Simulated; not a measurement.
# TaC3: one candidate of a structure search, part 3 of 3

Where does this trial cell of TaC3 go when cell and atoms are let free?

DFT PBE, scalar-relativistic, plane waves, PAW.

**5. Relaxation on the finer mesh**

The end of the coarse run is made exact in the group found at a tolerance of 0.06 Å and reduced to its primitive cell.

input.yaml reads:

```yaml
crystal:
  lattice:
    - [3.2965101477, 0.0, 0.0]
    - [0.0, 3.2965101477, 0.0]
    - [0.0, 0.0, 3.2965101477]
  atoms:
    - { symbol: Ta, position: [0.0, 0.0, 0.0] }
    - { symbol: C, position: [0.0, 0.5, 0.5] }
    - { symbol: C, position: [0.5, 0.0, 0.5] }
    - { symbol: C, position: [0.5, 0.5, 0.0] }
basis:
  ecutwfc: 420
kpoints:
  mp_grid: { grid: [14, 14, 14] }
hamiltonian:
  xc: pbe
scf:
  occupations: { method: gaussian, width: 0.1 }
output:
  forces: true
  stress: true
  eigenvalues: true
  write_density: true
  write_potential: true
  elf: true
  volumetric_format: npy
relax:
  adjacent_minimum: "off"
  f_tol: 0.01
  max_steps: 80
  cell: { stress_tol: 0.05 }
```

Run with:

```console
$ dft run input.yaml --threads 1 --pin off --max-ram 2560MiB --backend cpu --events-out ev --progress --plain --runs-dir out
```

What it wrote:

```text
Warning: RAYON_NUM_THREADS=1 ignored (pool sized by the plan → 1); use --threads N
Engine: dft, x86_64-unknown-linux-gnu
Pseudopotentials: kind: paw
Pseudopotential: Ta, paw, valence charge 13, recommended cutoff 420 eV (normal), Ta.paw
Pseudopotential: C, paw, valence charge 4, recommended cutoff 420 eV (normal), C.paw
Functional definition: PBE
  parameter kappa = 0.804
  parameter beta = 0.06672455060314922
  exchange = pbe_x(kappa = kappa, mu = beta*pi^2/3)
  correlation = pbe_c(beta = beta)
Crystal: 4 atoms, lattice volume = 35.823 Å³
Basis set: ecut = 420 eV, 739 PW (Γ), exchange–correlation on 48×48×48 points (8 copies of the dense FFT grid, shifted against one another)
Bands: 17, of which v1, the nominal top of the filled ones, is band 13 counted from 1 (12 counted from 0)
Symmetry: 48 space group operations
Space group: Pm-3m (ITA 221), of the structure as read, at distance tolerance 3.3e-5 Å
k-points: 120 of 2744
Non-local potential: Ta, projectors of the file, l = 0: 3, l = 1: 2, l = 2: 2, l = 3: 1
Non-local potential: C, projectors of the file, l = 0: 2, l = 1: 2, l = 2: 1
PAW form: soft (Blöchl's): semilocal exchange-correlation on the pseudo side does not see the compensation charge
PAW one-centre angular grid: Ta, 590 points (default); XC on 64 Gauss nodes
PAW one-centre angular grid: C, 110 points (default); XC on 64 Gauss nodes
Initial density: superposition of atomic densities (neutral atoms: chi_scale 0, normalization atom), corrected by the library's trained network
Initial wavefunctions: pseudopotential atomic-orbital guess
Functional: x = pbe(κ = 0.804, μ = 0.2195149727645171), c = pbe(β = 0.06672455060314922)
SCF iter   1: F=—  HF=-10677.109601 eV  |F-HF|=—  |Δ(HF+E_count)|=         —  Δρ=1.17e-2  dr2=9.11e-2  ethr=1.77e-3  ⟨swp⟩=5.0  Hψ=9771  notcnv=0
preconditioner: auto → none  [metal: Δε(μ)=0.015 eV  Ē_g=8.934 eV  σ=0.100 eV  W_gap=0.09  n_scr=6 (ndim 8)  ℏωp=25.6 eV  f_vac=0.000  D(μ)=1.44/eV (n_scr^D=6)  sad-step TF]
SCF iter   2: F=—  HF=-10677.097845 eV  |F-HF|=—  |Δ(HF+E_count)|=   1.18e-2  Δρ=6.83e-3  dr2=3.41e-2  ethr=3.65e-4  ⟨swp⟩=1.0  Hψ=3000  notcnv=0
SCF iter   3: F=—  HF=-10677.089687 eV  |F-HF|=—  |Δ(HF+E_count)|=   8.16e-3  Δρ=6.04e-4  dr2=4.26e-5  ethr=1.36e-4  ⟨swp⟩=2.0  Hψ=2995  notcnv=0
SCF iter   4: F=—  HF=-10677.089742 eV  |F-HF|=—  |Δ(HF+E_count)|=   5.52e-5  Δρ=1.47e-4  dr2=6.83e-6  ethr=1.70e-7  ⟨swp⟩=2.1  Hψ=3290  notcnv=0  defer=5
iter 5 did not close the SCF: its close was put off for the readings that it lacked (scf_convergence_deferred on its scf_iter line)
SCF iter   5: F=-10677.089740 eV  HF=-10677.089740 eV  |F-HF|=2.30e-9  |Δ(HF+E_count)|=   1.74e-6  Δρ=2.04e-5  dr2=6.18e-8  ethr=2.73e-8  ⟨swp⟩=2.0  Hψ=3483  notcnv=0  defer=5
SCF iter   6: F=-10677.089740 eV  HF=-10677.089740 eV  |F-HF|=5.91e-10  |Δ(HF+E_count)|=   1.68e-8  Δρ=2.97e-6  dr2=2.42e-9  ethr=2.47e-10  ⟨swp⟩=7.1  Hψ=12358  notcnv=0
the search or the solves at the SCF's close seem to have found levels that the self-consistency loop had missed (the run counts 1). By its estimate they hold under 1e-12 electrons; where the run keeps them, the occupations were computed again with them
SCF 1 converged in 6 iterations: F = -10677.089740 eV  dr2 = 2.42e-9
relax step   1: F+E_penalty+E_count = -10677.08974038 eV  Δ(F+E_penalty+E_count) = +0.000e0 eV  max|allowed force component| = 3.846e-29 eV/Å  Δτ_max = 0.0000 Å  P = -0.209 GPa  Ω = 35.823 Å³  (6 SCF iters, dr2 threshold 1.00e-7 eV, accepted)
Crystal: 4 atoms, lattice volume = 35.791 Å³
Initial density: handed on by an earlier stage of this run
Initial wavefunctions: those handed on with the density
iter 1 solved again at ethr=9.96e-9 eV; its pass at ethr=3.10e-3 eV (dr2=2.49e-6 eV) is discarded
SCF iter   1: F=—  HF=-10677.089842 eV  |F-HF|=—  |Δ(HF+E_count)|=         —  Δρ=8.61e-5  dr2=2.12e-6  ethr=9.96e-9  ⟨swp⟩=2.0  Hψ=13404  notcnv=0
preconditioner: auto → none  [metal: Δε(μ)=0.013 eV  Ē_g=8.919 eV  σ=0.100 eV  W_gap=0.07  n_scr=6 (ndim 8)  ℏωp=25.6 eV  f_vac=0.000  D(μ)=1.60/eV (n_scr^D=18)]
SCF iter   2: F=—  HF=-10677.089844 eV  |F-HF|=—  |Δ(HF+E_count)|=   2.04e-6  Δρ=2.66e-5  dr2=1.95e-7  ethr=8.49e-9  ⟨swp⟩=2.6  Hψ=3064  notcnv=0
iter 3 did not close the SCF: its close was put off for the readings that it lacked (scf_convergence_deferred on its scf_iter line)
SCF iter   3: F=-10677.089844 eV  HF=-10677.089844 eV  |F-HF|=1.57e-9  |Δ(HF+E_count)|=   2.34e-8  Δρ=4.21e-6  dr2=2.72e-9  ethr=7.80e-10  ⟨swp⟩=2.1  Hψ=3000  notcnv=0
iter 4 did not close the SCF: its close was put off for the readings that it lacked (scf_convergence_deferred on its scf_iter line)
SCF iter   4: F=-10677.089844 eV  HF=-10677.089844 eV  |F-HF|=2.38e-10  |Δ(HF+E_count)|=   2.55e-9  Δρ=1.27e-6  dr2=4.68e-10  ethr=1.09e-11  ⟨swp⟩=2.1  Hψ=3114  notcnv=0
iter 5 did not close the SCF: its close was put off for the readings that it lacked (scf_convergence_deferred on its scf_iter line)
SCF iter   5: F=-10677.089844 eV  HF=-10677.089844 eV  |F-HF|=1.09e-11  |Δ(HF+E_count)|=  2.73e-11  Δρ=1.19e-7  dr2=1.15e-12  ethr=1.87e-12  ⟨swp⟩=2.1  Hψ=2831  notcnv=0
SCF iter   6: F=-10677.089844 eV  HF=-10677.089844 eV  |F-HF|=1.82e-12  |Δ(HF+E_count)|=  7.28e-12  Δρ=2.45e-8  dr2=5.13e-14  ethr=1.00e-12  ⟨swp⟩=3.9  Hψ=8081  notcnv=0
SCF 2 converged in 6 iterations: F = -10677.089844 eV  dr2 = 5.13e-14
relax step   2: F+E_penalty+E_count = -10677.08984441 eV  Δ(F+E_penalty+E_count) = -1.040e-4 eV  max|allowed force component| = 6.245e-31 eV/Å  Δτ_max = 0.0000 Å  P = +0.025 GPa  Ω = 35.791 Å³  energy of the carried Pulay correction = +8.569e-5 eV  (6 SCF iters, dr2 threshold 1.10e-7 eV, accepted)
Initial wavefunctions: pseudopotential atomic-orbital guess (no wavefunctions were taken with the density)
iter 1 solved again at ethr=1.61e-8 eV; its pass at ethr=3.10e-3 eV (dr2=4.03e-6 eV) is discarded
SCF iter   1: F=—  HF=-10677.089730 eV  |F-HF|=—  |Δ(HF+E_count)|=         —  Δρ=5.53e-6  dr2=1.93e-9  ethr=1.61e-8  ⟨swp⟩=3.5  Hψ=16085  notcnv=0
SCF iter   2: F=—  HF=-10677.089732 eV  |F-HF|=—  |Δ(HF+E_count)|=   1.77e-6  Δρ=2.73e-6  dr2=3.24e-10  ethr=7.73e-12  ⟨swp⟩=2.7  Hψ=3817  notcnv=0
iter 3 did not close the SCF: its close was put off for the readings that it lacked (scf_convergence_deferred on its scf_iter line)
SCF iter   3: F=-10677.089732 eV  HF=-10677.089732 eV  |F-HF|=5.46e-11  |Δ(HF+E_count)|=  9.90e-10  Δρ=6.60e-7  dr2=2.51e-11  ethr=1.30e-12  ⟨swp⟩=2.0  Hψ=3033  notcnv=0
iter 4 did not close the SCF: its close was put off for the readings that it lacked (scf_convergence_deferred on its scf_iter line)
SCF iter   4: F=-10677.089732 eV  HF=-10677.089732 eV  |F-HF|=3.64e-12  |Δ(HF+E_count)|=  6.18e-11  Δρ=6.08e-8  dr2=6.32e-13  ethr=1.00e-12  ⟨swp⟩=1.0  Hψ=2040  notcnv=0
iter 5 did not close the SCF: its close was put off for the readings that it lacked (scf_convergence_deferred on its scf_iter line)
SCF iter   5: F=-10677.089732 eV  HF=-10677.089732 eV  |F-HF|=1.82e-12  |Δ(HF+E_count)|=  1.82e-12  Δρ=1.65e-8  dr2=5.74e-14  ethr=1.00e-12  ⟨swp⟩=1.0  Hψ=2040  notcnv=0
iter 6 did not close the SCF: its close was put off for the readings that it lacked (scf_convergence_deferred on its scf_iter line)
SCF iter   6: F=-10677.089732 eV  HF=-10677.089732 eV  |F-HF|=1.82e-12  |Δ(HF+E_count)|=  3.64e-12  Δρ=4.06e-9  dr2=3.35e-15  ethr=1.00e-12  ⟨swp⟩=1.0  Hψ=2040  notcnv=0
SCF iter   7: F=-10677.089732 eV  HF=-10677.089732 eV  |F-HF|=9.09e-12  |Δ(HF+E_count)|=  1.82e-12  Δρ=9.48e-10  dr2=7.77e-17  ethr=1.00e-12  ⟨swp⟩=2.9  Hψ=5760  notcnv=0
SCF 3 converged in 7 iterations: F = -10677.089732 eV  dr2 = 7.77e-17
relax step   3: F+E_penalty+E_count = -10677.08973217 eV  Δ(F+E_penalty+E_count) = +1.122e-4 eV  max|allowed force component| = 1.076e-30 eV/Å  Δτ_max = 0.0000 Å  P = +0.022 GPa  Ω = 35.791 Å³  stress off target by 2.16e-2 GPa  SCF on the basis re-selected at this cell (its energy is not comparable with the rows above)  (7 SCF iters)
basis re-selected at this cell: Δ(F+E_penalty+E_count) = +1.122e-4 eV, ΔP = -0.003 GPa vs the last step (what re-selecting the basis moved, of the pressure what is left beyond the Pulay correction that the steps carried, after the strain that the cell walked since its last selection, with what the two solves' SCF thresholds leave and, on support functions, any second-order correction that the steps lacked; it is no measure of the basis error at this ecutwfc). This SCF's stress stands 2.16e-2 GPa from its target on what of the cell is left free (relax.cell.stress_tol is 5.00e-2 GPa) and its largest allowed force component is 1.08e-30 eV/Å (relax.f_tol is 1.00e-2 eV/Å): within both
SCF converged after 7 iterations
Free energy (F): -10677.089732 eV
Harris-Foulkes:  -10677.089732 eV  (|F-HF|=9.09e-12)
Internal energy: -10677.081723 eV  (E = F + TS)
E sigma→0 (E₀):  -10677.085728 eV
Entropy (-TS):   -0.008009 eV (-2.002 meV/atom)
Fermi energy:    16.490518 eV
--- Per-component energies (eV) ---
  E_band       = -48.762897
  E_kinetic    = 614.372566
  E_local      = -695.383039  (includes V_loc(G=0)·N_el)
  E_nonlocal   = 98.017633
  E_hartree    = 221.228626
  E_xc         = -360.580413
  E_vxc        = -380.115809  (∫ρ·V_xc dr)
  E_paw        = -8690.379452  (= ΣΔE_a)
  E_vpaw       = -128.111722  (= ΣTr[D̂ρ^β])
  E_aug_tail   = 0.000221  (compensation charges beyond the density's cutoff)
  E_ewald      = -1864.357865
  E_smearing   = -0.008009  (= −TS)
  E_closure    = 0.000000  (closes the sum)
  Σ components = -10677.089732   (vs F -10677.089732, Δ=0.00e0)
--- Forces (eV/Å), atoms counted from 1 ---
  atom   1  Ta     0.00000000     0.00000000     0.00000000
  atom   2  C     -0.00000000    -0.00000000    -0.00000000
  atom   3  C     -0.00000000    -0.00000000     0.00000000
  atom   4  C     -0.00000000    -0.00000000     0.00000000
  max |Σ_I F_I| component: 9.53e-31 eV/Å
--- Stress (GPa, compression-positive) ---
        0.021562      -0.000000       0.000000
       -0.000000       0.021562       0.000000
        0.000000      -0.000000       0.021562
  P = ⅓ Tr σ = 0.0216 GPa (0.216 kbar)
--- Band table (eV; the first three rows and the last of 120) ---
  k-point 0: bands = ["-52.4521", "-18.8911", "-18.8911", "-18.8911", "-0.1512", "7.8790", "7.8790", "11.6030", "11.6030", "11.6030", "16.9176", "16.9176", "16.9176", "17.4609", "17.4609", "17.4609", "18.6659"]
  k-point 1: bands = ["-52.4517", "-18.9047", "-18.8896", "-18.8896", "-0.0756", "7.6936", "7.9329", "11.5632", "11.5632", "11.7368", "16.2748", "16.2748", "16.2955", "17.4768", "18.2889", "18.2889", "18.7269"]
  k-point 2: bands = ["-52.4505", "-18.9426", "-18.8853", "-18.8853", "0.1478", "7.1898", "8.0942", "11.4418", "11.4418", "12.1165", "15.2455", "15.6506", "15.6506", "17.5219", "18.8819", "19.4265", "19.4265"]
  k-point 119: bands = ["-52.4267", "-19.0813", "-19.0813", "-19.0813", "5.2106", "5.2106", "5.2106", "8.7843", "10.9172", "10.9172", "10.9172", "19.5375", "19.5375", "20.5843", "20.5843", "20.5843", "21.4056"]
--- Relaxed structure (2 steps of the walk, 2 accepted, 1 SCFs on fresh bases) ---
  F+E_penalty+E_count = -10677.08973217 eV   max|allowed force component| = 1.076e-30 eV/Å   (the final SCF, on the basis selected at the relaxed cell)
  cell:  # Å, volume = 35.7913 Å³
    - [3.2955355192454907, 0.0, 0.0]
    - [0.0, 3.2955355192454907, 0.0]
    - [3.209883240645393e-35, 0.0, 3.2955355192454907]
  atoms:
    - { symbol: Ta, position: [-6.237904204460505e-36, 5.477184179526297e-36, 1.3692960448815741e-36] }
    - { symbol: C, position: [8.976496294223654e-36, 0.5, 0.5] }
    - { symbol: C, position: [0.5, -5.477184179526297e-36, 0.5] }
    - { symbol: C, position: [0.5, 0.5, -1.6735840548552576e-36] }
```

Run time: 18 s. Hardware: 1 thread of Intel Xeon Platinum 8259CL at 2.50GHz (Skylake/Cascade Lake), shared host; peak memory 0.43 GiB.

Step by step:

| step | energy from step 1 (eV/cell) | largest force component (eV/Å) | pressure (GPa) | volume (Å³) |
| --- | --- | --- | --- | --- |
| 1 | 0.0000 | 0.0000 | -0.21 | 35.82 |
| 2 | -0.0001 | 0.0000 | 0.02 | 35.79 |
| 3 | 0.0000 | 0.0000 | 0.02 | 35.79 |

Step 1 is the start. Step 3 repeats the geometry before it on a plane-wave basis chosen anew for that cell, so its energy need not be comparable with the rows above.

|  | before | after | change |
| --- | --- | --- | --- |
| a (Å) | 3.297 | 3.296 | 0.0 % |
| b (Å) | 3.297 | 3.296 | 0.0 % |
| c (Å) | 3.297 | 3.296 | 0.0 % |
| volume (Å³/atom) | 8.96 | 8.95 | -0.1 % |
| shortest distance (Å) | 2.331 | 2.330 | 0.0 % |
| space group (0.01 Å) | Pm-3m | Pm-3m | same |

Forces and stress were held to the start's 48 operations: a distortion of lower symmetry was not tested.

Density in a lattice plane of the grid's cell (edges 3.30 and 3.30 Å, at 0.000 of the third edge), which holds Ta and C.

Values in e/Å³, 12 rows by 12 columns:
```
4.12 4.30 3.18 1.21 0.39 0.25 0.24 0.25 0.39 1.21 3.18 4.30
3.73 3.18 1.84 0.71 0.39 0.35 0.35 0.35 0.39 0.71 1.84 3.18
1.51 1.21 0.71 0.48 0.52 0.62 0.67 0.62 0.52 0.48 0.71 1.21
0.41 0.39 0.39 0.52 0.81 1.16 1.30 1.16 0.81 0.52 0.39 0.39
0.22 0.25 0.35 0.62 1.16 1.66 1.74 1.66 1.16 0.62 0.35 0.25
0.20 0.24 0.35 0.67 1.30 1.74 1.62 1.74 1.30 0.67 0.35 0.24
0.22 0.25 0.35 0.62 1.16 1.66 1.74 1.66 1.16 0.62 0.35 0.25
0.41 0.39 0.39 0.52 0.81 1.16 1.30 1.16 0.81 0.52 0.39 0.39
1.51 1.21 0.71 0.48 0.52 0.62 0.67 0.62 0.52 0.48 0.71 1.21
3.73 3.18 1.84 0.71 0.39 0.35 0.35 0.35 0.39 0.71 1.84 3.18
4.12 4.30 3.18 1.21 0.39 0.25 0.24 0.25 0.39 1.21 3.18 4.30
3.04 4.12 3.73 1.51 0.41 0.22 0.20 0.22 0.41 1.51 3.73 4.12
```
Columns run along the first of these edges and rows up along the second, over one cell in 12 and 12 even steps from the bottom left corner. Atoms in the plane (fractional): Ta at (1.00, 0.00), C at (0.50, 0.50).

ELF in the same plane.

Ten even steps from ' ' (0.00) to '@' (0.84):
```
..::==##%%##++::..................::++##%%##==::
==++##%%%%**==::....::::::::::....::==**%%%%##++
##%%%%%%##++--::::----======----::::--++##%%%%%%
%%%%##**++--::::==++**********++==::::--++**##%%
**++++==--::--==**##%%%%@@%%%%##**==--::--==++++
::::::..::--++##%%@@@@@@@@@@@@@@%%##++--::..::::
........--++##@@@@@@@@@@@@@@@@@@@@@@##++--......
......::==**%%@@@@@@%%******%%@@@@@@%%**==::....
....::--++##%%@@@@%%**--::--**%%@@@@%%##++--::..
....::--++##@@@@@@##++::..::++##@@@@@@##++--::..
....::--++##%%@@@@%%**--::--**%%@@@@%%##++--::..
......::==**%%@@@@@@%%******%%@@@@@@%%**==::....
........--++##@@@@@@@@@@@@@@@@@@@@@@##++--......
::::::..::--++##%%@@@@@@@@@@@@@@%%##++--::..::::
**++++==--::--==**##%%%%@@%%%%##**==--::--==++++
%%%%##**++--::::==++**********++==::::--++**##%%
##%%%%%%##++--::::----======----::::--++##%%%%%%
==++##%%%%**==::....::::::::::....::==**%%%%##++
..::==##%%##++::..................::++##%%##==::
    --**%%##**--..................--**##%%**--  
```
Columns run along the first of these edges and rows up along the second, over one cell in 24 and 20 even steps from the bottom left corner. Atoms in the plane (fractional): Ta at (1.00, 0.00), C at (0.50, 0.50).

Both are smooth fields of the valence electrons: close to the nuclei they are not physical.

The highest ELF values outside the cores: 0.85 in the shell around C, 0.7 Å from C.

**6. Variant: dispersion d3bjatm**

input.yaml reads:

```yaml
crystal:
  lattice:
    - [3.2955355192, 0.0, 0.0]
    - [0.0, 3.2955355192, 0.0]
    - [0.0, 0.0, 3.2955355192]
  atoms:
    - { symbol: Ta, position: [0.0, 0.0, 0.0] }
    - { symbol: C, position: [0.0, 0.5, 0.5] }
    - { symbol: C, position: [0.5, 0.0, 0.5] }
    - { symbol: C, position: [0.5, 0.5, 0.0] }
basis:
  ecutwfc: 420
kpoints:
  mp_grid: { grid: [14, 14, 14] }
hamiltonian:
  xc: pbe
  dispersion: d3bjatm
scf:
  occupations: { method: gaussian, width: 0.1 }
output:
  forces: true
  eigenvalues: true
  stress: true
```

Run with:

```console
$ dft run input.yaml --threads 1 --pin off --max-ram 2560MiB --backend cpu --events-out ev --progress --plain --runs-dir out
```

What it wrote (excerpt; [...] marks lines left out):

```text
Warning: RAYON_NUM_THREADS=1 ignored (pool sized by the plan → 1); use --threads N
[...]
Pseudopotentials: kind: paw
Pseudopotential: Ta, paw, valence charge 13, recommended cutoff 420 eV (normal), Ta.paw
Pseudopotential: C, paw, valence charge 4, recommended cutoff 420 eV (normal), C.paw
Functional definition: PBE
[...]
Crystal: 4 atoms, lattice volume = 35.791 Å³
[...]
  atom   4  C      0.00000000     0.00000000     0.00000000
[...]
--- Stress (GPa, compression-positive) ---
       -4.623822       0.000000       0.000000
        0.000000      -4.623822       0.000000
        0.000000       0.000000      -4.623822
  P = ⅓ Tr σ = -4.6238 GPa (-46.238 kbar)
--- Band table (eV; the first three rows and the last of 120) ---
  k-point 0: bands = ["-52.4521", "-18.8910", "-18.8910", "-18.8910", "-0.1512", "7.8790", "7.8790", "11.6030", "11.6030", "11.6030", "16.9176", "16.9176", "16.9176", "17.4609", "17.4609", "17.4609", "18.6659"]
[...]
```

Wall time 7.2 s (1 thread of Intel Xeon Platinum 8259CL at 2.50GHz (Skylake/Cascade Lake), shared host); peak memory 0.41 GiB.

| run | ending | energy change | pressure (GPa) | gap (eV) | force (eV/Å) | cycles | time |
| --- | --- | --- | --- | --- | --- | --- | --- |
| step 5 | converged | 0 | 0.0 | 0.00 | 0.00 | - | 18 s |
| variant | converged | -280.5 meV/atom (offset of the dispersion model) | -4.6 | 0.00 | 0.00 | 6 | 7.2 s |

Changing the dispersion term moves the energy by -280.5 meV/atom, and the pressure goes from 0.0 to -4.6 GPa. The dispersion term adds attraction between atoms and pulls the pressure down.

**7. What came out**

The summary covers parts 1 to 3. Changes of volume or cell count from the first structure of part 1.

| quantity | value |
| --- | --- |
| symmetry at the end (tolerance 0.05 Å) | space group Pm-3m (No. 221) |
| conventional cell | a = 3.296 Å, b = 3.296 Å, c = 3.296 Å, α = 90.00°, β = 90.00°, γ = 90.00° |
| volume | 8.95 Å³/atom |
| energy over the elements | +2.00 eV/atom |
| gap on the mesh | none (metal) |

**Reading.** The space group Pm-3m (No. 221) is kept, and the volume per atom shrinks by 32.8 % from the first guess. With a positive formation energy it can't be a ground state. No finished test with a distortion of lower symmetry is shown, so the end may be a saddle point. Spin-orbit coupling is left out for Ta.
